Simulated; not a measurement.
# NiTe2 (Melonite): the cost of one run

Computed with an electronic-structure code (DFT PBE+U (U_eff = 6.2 eV on Ni 3d), scalar-relativistic, plane waves, PAW, unless a step's input says otherwise).

The COD entry's cell or inner coordinates are ideal or old and differ from later refinements, so a difference from it is no clean test against experiment.

These runs use a low cutoff (300 eV) and a coarse mesh on purpose, to show what cheap settings give: their numbers aren't properties of the material.

The runs add the D3(BJ) dispersion term to the functional named.

## 1. The structure to begin with

The structure is trigonal, space group P-3m1 (No. 164). Conventional cell: a = 3.869 Å, b = 3.869 Å, c = 5.051 Å, α = 90.00°, β = 90.00°, γ = 120.00°. Ni (site symmetry -3m) is surrounded by 6 Te at 2.60 Å. Te (site symmetry 3m) is surrounded by 3 Ni at 2.60 Å.

Structure file:

```cif
data_structure
_symmetry_space_group_name_H-M 'P 1'
_symmetry_Int_Tables_number 1
_cell_length_a 3.8689
_cell_length_b 3.8689
_cell_length_c 5.0513
_cell_angle_alpha 90.000
_cell_angle_beta 90.000
_cell_angle_gamma 120.000
_cell_volume 65.48
loop_
_atom_site_label
_atom_site_type_symbol
_atom_site_fract_x
_atom_site_fract_y
_atom_site_fract_z
_atom_site_occupancy
Ni1 Ni 0.00000 0.00000 0.00000 1
Te1 Te 0.33334 0.66667 0.26317 1
Te2 Te 0.66666 0.33333 0.73683 1
```

An earlier run at PBE+U (U_eff = 6.2 eV on Ni 3d) left this cell at 21.826 Å³/atom and -0.01 GPa (6×6×4 mesh).

Volume factors to run: 0.980, 1.020, 0.960, 1.040.

## 2. Scaling the volume by 0.980

File input.yaml:

```yaml
crystal:
  lattice:
    - [3.8428913927, -1.11994e-05, -2.7888e-06]
    - [-1.9214553986, 3.3280583711, -5.3266e-06]
    - [2.2308e-05, 2.091e-05, 5.0173772142]
  atoms:
    - { symbol: Ni, position: [0.0, 0.0, 0.0], spin: 0.59 }
    - { symbol: Te, position: [0.3333366352, 0.6666683176, 0.2631747424] }
    - { symbol: Te, position: [0.6666633648, 0.3333316824, 0.7368252576] }
basis:
  ecutwfc: 300
  ecutrho_ratio: 4
kpoints:
  mp_grid: { grid: [6, 6, 4] }
hamiltonian:
  xc: pbe
  hubbard:
    sites:
      - { species: Ni, l: d, u_eff: 6.2, starting_ns: start.occupation_matrices }
    ns_hold: { iters: 6 }
  dispersion: d3bj
scf:
  occupations: { method: gaussian, width: 0.05 }
  lower_state_search: "off"
output:
  forces: true
  stress: true
  eigenvalues: true
  populations: true
magnetization:
  spin_polarized: true
relax:
  f_tol: 0.01
  max_steps: 40
  cell: { stress_tol: 0.1, fix: [volume] }
```

The open shells start from the occupation matrices of the run at the neighbouring geometry (file start.occupation_matrices).

Started as:

```
dft run input.yaml --threads 2 --pin off --max-ram 5120MiB --backend cpu --events-out ev --progress --plain --runs-dir out
```

**Question.** How long does this run take on 2 threads of Intel Xeon at 2.50GHz (Skylake/Cascade Lake), shared host, and how much memory does it need?

About 1.7 min, with a peak of 0.49 GiB.
